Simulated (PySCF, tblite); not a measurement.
# 2-furoic acid (C₅H₄O₃): a rotation path, then NMR shifts on frames, part 2 of 2

tblite 0.8.0 and PySCF 2.14.0. Atoms count from 0. The steps go on from the part before.

## Step 5: Nuclear shieldings: image 4, PBE0/pcSseg-1

The job: settings as JSON, then the geometry in Å.

```
{"job": {"kind": "nmr", "xc": "PBE0", "basis": "pcSseg-1", "pop": false}, "charge": 0, "multiplicity": 1}
O      2.334800     0.819600     1.080600
C      1.761900     0.158900     0.260700
O      2.383200    -0.532300    -0.696300
C      0.278200     0.031100     0.147800
C     -0.619100     0.782600    -0.554700
C     -1.892200     0.232300    -0.269900
C     -1.668300    -0.807200     0.577500
O     -0.357900    -0.936200     0.835300
H      3.347400    -0.433500    -0.625200
H     -0.400500     1.618200    -1.186400
H     -2.835300     0.570500    -0.646500
H     -2.331100    -1.504600     1.051100
```

Level: GIAO PBE0/pcSseg-1 NMR shielding, non-relativistic, gas phase.

Log:

```text
coarse grid: 11168 points
cycle   1  E = -417.8277879814  dE =  1.837e+00  |g| = 9.801e-01  |ddm| = 3.382e+00
cycle   2  E = -417.4463211895  dE =  3.815e-01  |g| = 1.745e+00  |ddm| = 1.860e+00
cycle   3  E = -417.9894917774  dE = -5.432e-01  |g| = 3.148e-01  |ddm| = 1.346e+00
cycle   4  E = -418.0068262303  dE = -1.733e-02  |g| = 9.481e-02  |ddm| = 2.524e-01
cycle   5  E = -418.0082944308  dE = -1.468e-03  |g| = 2.073e-02  |ddm| = 6.288e-02
cycle   6  E = -418.0083834672  dE = -8.904e-05  |g| = 7.121e-03  |ddm| = 2.265e-02
cycle   7  E = -418.0083931454  dE = -9.678e-06  |g| = 2.606e-03  |ddm| = 6.780e-03
final grid: 111152 points
cycle   8  E = -418.0860987239  dE = -5.939e-06  |g| = 1.532e-02  |ddm| = 2.660e-02
cycle   9  E = -418.0860030402  dE =  9.568e-05  |g| = 2.732e-02  |ddm| = 2.647e-02
cycle  10  E = -418.0861399276  dE = -1.369e-04  |g| = 2.698e-03  |ddm| = 1.811e-02
cycle  11  E = -418.0861413211  dE = -1.394e-06  |g| = 4.124e-04  |ddm| = 1.833e-03
cycle  12  E = -418.0861413462  dE = -2.505e-08  |g| = 1.904e-04  |ddm| = 4.169e-04
cycle  13  E = -418.0861413530  dE = -6.825e-09  |g| = 6.170e-05  |ddm| = 1.731e-04
cycle  14  E = -418.0861413538  dE = -7.652e-10  |g| = 1.525e-05  |ddm| = 5.266e-05
converged SCF energy = -418.0861413538

GIAO shielding tensors (ppm)
atom      isotropic    diamagn.    paramagn.     s11        s22        s33       span
  0 O     -143.773     400.142    -543.915   -414.255   -277.502    260.438    674.693
  1 C       18.090     245.610    -227.520    -90.873     66.024     79.120    169.993
  2 O      110.841     390.581    -279.741    -45.428    147.360    230.591    276.019
  3 C       36.093     255.105    -219.011    -43.139     41.290    110.129    153.268
  4 C       70.368     252.091    -181.724    -11.969     60.666    162.407    174.376
  5 C       70.081     255.899    -185.817    -18.206     65.956    162.495    180.701
  6 C       40.673     250.612    -209.939    -38.388     50.741    109.666    148.053
  7 O       32.998     395.779    -362.781   -111.395    -38.320    248.711    360.106
  8 H       24.928      28.617      -3.689     18.957     22.607     33.219     14.262
  9 H       24.973      32.138      -7.164     22.865     24.891     27.163      4.298
 10 H       24.958      30.755      -5.796     23.140     25.528     26.207      3.068
 11 H       24.194      29.419      -5.225     21.295     25.258     26.028      4.733
```

Wall time 34 s (1 thread, shared host).

In short: δ C1 168.8, C3 150.8, C6 146.3, C5 116.8, H11 7.52, H8 6.79 ppm.

## Step 6: Nuclear shieldings: image 6, PBE0/pcSseg-1

The job: settings as JSON, then the geometry in Å.

```
{"job": {"kind": "nmr", "xc": "PBE0", "basis": "pcSseg-1", "pop": false}, "charge": 0, "multiplicity": 1}
O      2.360200     0.073400     1.352300
C      1.750800     0.019400     0.318500
O      2.346100     0.018400    -0.883800
C      0.284100    -0.040700     0.184500
C     -0.561900     0.618100    -0.671200
C     -1.864600     0.201200    -0.325700
C     -1.712100    -0.685100     0.700000
O     -0.424100    -0.823500     1.023000
H      3.310500     0.047600    -0.776500
H     -0.282200     1.325900    -1.423500
H     -2.784000     0.516500    -0.773900
H     -2.421700    -1.272000     1.250300
```

Level: GIAO PBE0/pcSseg-1 NMR shielding, non-relativistic, gas phase.

Log:

```text
coarse grid: 11168 points
cycle   1  E = -417.8398491214  dE =  1.834e+00  |g| = 9.758e-01  |ddm| = 3.397e+00
cycle   2  E = -417.4661126390  dE =  3.737e-01  |g| = 1.729e+00  |ddm| = 1.951e+00
cycle   3  E = -417.9992432936  dE = -5.331e-01  |g| = 3.106e-01  |ddm| = 1.412e+00
cycle   4  E = -418.0161939998  dE = -1.695e-02  |g| = 9.214e-02  |ddm| = 2.597e-01
cycle   5  E = -418.0175996523  dE = -1.406e-03  |g| = 2.030e-02  |ddm| = 6.600e-02
cycle   6  E = -418.0176839972  dE = -8.434e-05  |g| = 7.931e-03  |ddm| = 2.384e-02
cycle   7  E = -418.0176959251  dE = -1.193e-05  |g| = 3.120e-03  |ddm| = 7.718e-03
cycle   8  E = -418.0176979859  dE = -2.061e-06  |g| = 6.255e-04  |ddm| = 2.407e-03
final grid: 111152 points
cycle   9  E = -418.0945791651  dE = -1.119e-05  |g| = 1.457e-02  |ddm| = 2.646e-02
cycle  10  E = -418.0945000919  dE =  7.907e-05  |g| = 2.532e-02  |ddm| = 2.507e-02
cycle  11  E = -418.0946158406  dE = -1.157e-04  |g| = 2.940e-03  |ddm| = 1.734e-02
cycle  12  E = -418.0946175779  dE = -1.737e-06  |g| = 3.619e-04  |ddm| = 2.177e-03
cycle  13  E = -418.0946175964  dE = -1.847e-08  |g| = 1.731e-04  |ddm| = 3.635e-04
cycle  14  E = -418.0946176016  dE = -5.261e-09  |g| = 6.780e-05  |ddm| = 1.626e-04
cycle  15  E = -418.0946176025  dE = -8.654e-10  |g| = 1.440e-05  |ddm| = 5.552e-05
converged SCF energy = -418.0946176025

GIAO shielding tensors (ppm)
atom      isotropic    diamagn.    paramagn.     s11        s22        s33       span
  0 O     -104.494     399.864    -504.358   -349.512   -243.356    279.385    628.897
  1 C       21.456     245.422    -223.966    -83.795     69.562     78.602    162.397
  2 O      123.863     391.389    -267.525    -17.535    140.536    248.589    266.123
  3 C       36.466     254.270    -217.804    -32.445     36.754    105.090    137.535
  4 C       63.598     251.853    -188.255    -20.772     48.458    163.108    183.881
  5 C       69.224     256.041    -186.817    -17.131     63.041    161.763    178.894
  6 C       37.023     250.667    -213.643    -43.996     45.402    109.665    153.661
  7 O       26.936     395.511    -368.576   -127.238    -46.574    254.619    381.856
  8 H       25.358      28.906      -3.547     19.936     22.520     33.620     13.684
  9 H       24.528      32.135      -7.607     22.270     24.435     26.879      4.608
 10 H       24.948      30.753      -5.805     23.034     25.678     26.132      3.098
 11 H       24.040      29.352      -5.312     21.087     25.324     25.709      4.622
```

Run time: 33 s. Hardware: 1 thread, shared host.

Key values: δ C1 165.5, C3 150.5, C6 149.9, C4 123.3, H11 7.68, H9 7.19 ppm.

## Step 7: NMR shieldings: image 8, PBE0/pcSseg-1

The job: settings as JSON, then the geometry in Å.

```
{"job": {"kind": "nmr", "xc": "PBE0", "basis": "pcSseg-1", "pop": false}, "charge": 0, "multiplicity": 1}
O      2.392600    -0.655000     1.144700
C      1.746200    -0.124500     0.279200
O      2.312000     0.539300    -0.746700
C      0.288100    -0.105000     0.182700
C     -0.535400     0.463300    -0.762400
C     -1.850100     0.168000    -0.359000
C     -1.730700    -0.553900     0.795900
O     -0.453100    -0.721600     1.127300
H      3.277400     0.509200    -0.655700
H     -0.219900     1.015600    -1.622800
H     -2.757000     0.448200    -0.853500
H     -2.468800    -0.984200     1.444200
```

Level: GIAO PBE0/pcSseg-1 NMR shielding, non-relativistic, gas phase.

Log:

```text
coarse grid: 11168 points
cycle   1  E = -417.8462064860  dE =  1.835e+00  |g| = 9.749e-01  |ddm| = 3.421e+00
cycle   2  E = -417.4699649093  dE =  3.762e-01  |g| = 1.727e+00  |ddm| = 2.129e+00
cycle   3  E = -418.0048354624  dE = -5.349e-01  |g| = 3.125e-01  |ddm| = 1.557e+00
cycle   4  E = -418.0220632336  dE = -1.723e-02  |g| = 9.110e-02  |ddm| = 2.733e-01
cycle   5  E = -418.0234474216  dE = -1.384e-03  |g| = 2.088e-02  |ddm| = 6.944e-02
cycle   6  E = -418.0235335541  dE = -8.613e-05  |g| = 9.076e-03  |ddm| = 2.503e-02
cycle   7  E = -418.0235495850  dE = -1.603e-05  |g| = 3.167e-03  |ddm| = 8.579e-03
cycle   8  E = -418.0235516556  dE = -2.071e-06  |g| = 5.300e-04  |ddm| = 2.414e-03
final grid: 111152 points
cycle   9  E = -418.1011113344  dE = -1.212e-05  |g| = 1.448e-02  |ddm| = 2.669e-02
cycle  10  E = -418.1010316065  dE =  7.973e-05  |g| = 2.527e-02  |ddm| = 2.612e-02
cycle  11  E = -418.1011475762  dE = -1.160e-04  |g| = 3.012e-03  |ddm| = 1.834e-02
cycle  12  E = -418.1011494023  dE = -1.826e-06  |g| = 3.593e-04  |ddm| = 2.309e-03
cycle  13  E = -418.1011494208  dE = -1.846e-08  |g| = 1.657e-04  |ddm| = 3.663e-04
cycle  14  E = -418.1011494257  dE = -4.900e-09  |g| = 6.620e-05  |ddm| = 1.643e-04
cycle  15  E = -418.1011494265  dE = -8.056e-10  |g| = 1.459e-05  |ddm| = 5.633e-05
converged SCF energy = -418.1011494265

GIAO shielding tensors (ppm)
atom      isotropic    diamagn.    paramagn.     s11        s22        s33       span
  0 O      -76.284     399.773    -476.056   -298.135   -220.938    290.222    588.357
  1 C       24.753     245.234    -220.481    -77.196     75.631     75.823    153.020
  2 O      138.891     391.824    -252.933      4.044    145.798    266.831    262.787
  3 C       37.648     253.640    -215.992    -24.363     39.917     97.389    121.751
  4 C       58.392     251.728    -193.336    -27.325     39.107    163.395    190.720
  5 C       68.453     256.151    -187.698    -16.775     60.760    161.375    178.150
  6 C       34.236     250.559    -216.323    -47.796     41.637    108.867    156.663
  7 O       25.811     395.091    -369.280   -137.564    -47.747    262.744    400.308
  8 H       25.696      29.011      -3.315     20.875     22.265     33.947     13.072
  9 H       24.126      32.251      -8.125     21.671     23.898     26.808      5.137
 10 H       24.932      30.754      -5.822     22.945     25.835     26.017      3.072
 11 H       23.950      29.290      -5.339     20.898     25.421     25.533      4.635
```

Wall time 35 s (1 thread, shared host).

In short: δ C1 162.2, C6 152.7, C3 149.3, C4 128.5, H11 7.77, H9 7.59 ppm.

## Step 8: Side by side: NMR shifts

Shifts (ppm) of some atoms, chosen among heavy atoms and hydrogens apart, with basis size and wall time:

```
  frame     C1     C4    H9    H8     O0     O7     O2  functions  time
image 0  162.8  129.6  7.79  6.17  401.5  308.1  200.4        156  52 s
image 2  166.1  124.2  7.26  6.48  443.0  305.9  211.3        156  34 s
image 4  168.8  116.6  6.74  6.79  479.9  303.1  225.2        156  34 s
image 6  165.5  123.3  7.19  6.36  440.6  309.1  212.2        156  33 s
image 8  162.2  128.5  7.59  6.02  412.4  310.3  197.2        156  35 s
```

## Step 9: What came out

The summary covers parts 1 to 2.

```
                                       quantity                                  value
                                        barrier     0.274 eV (6.3 kcal/mol) at image 4
                          end to end (GFN2-xTB)                               0.017 eV
13C shifts against TMS (PBE0/pcSseg-1, image 0)  162.8, 151.3, 150.1, 129.6, 119.1 ppm
 1H shifts against TMS (PBE0/pcSseg-1, image 0)             7.79, 7.63, 6.84, 6.17 ppm
17O shifts against H2O (PBE0/pcSseg-1, image 0)                401.5, 308.1, 200.4 ppm
          surface potential, least and greatest                     -1.62 V and 2.35 V
                       range of the shift of O0                     401.5 to 479.9 ppm
```

In words: Along the band the dihedral turns by 180°, and the top (dihedral 92°) lies 6.3 kcal/mol above the start (GFN2-xTB, rough), so at room temperature this motion is fast. Ends this close can change order at a higher level. The top was not checked by a frequency run. Shifts at one fixed geometry are not the observed spectrum, which averages over the motion. In the first frame run (image 0): The widest tensor belongs to O0: span 522 ppm, with a paramagnetic part of -468 ppm. NICS(1)zz of -27 ppm above the planar ring from C3 marks a diatropic (aromatic) ring current. At PBE0/pcSseg-1, counted by nearest atom on the grid, the HOMO lies on C3, C6 about 29 % each; C4, C5 about 11 % each, the LUMO on C1 19 %; C3, C4, C6 about 14 % each. In ppm, O0 moves most: its shift spreads over 78.4 ppm, from 401.5 (image 0) to 479.9 (image 4).
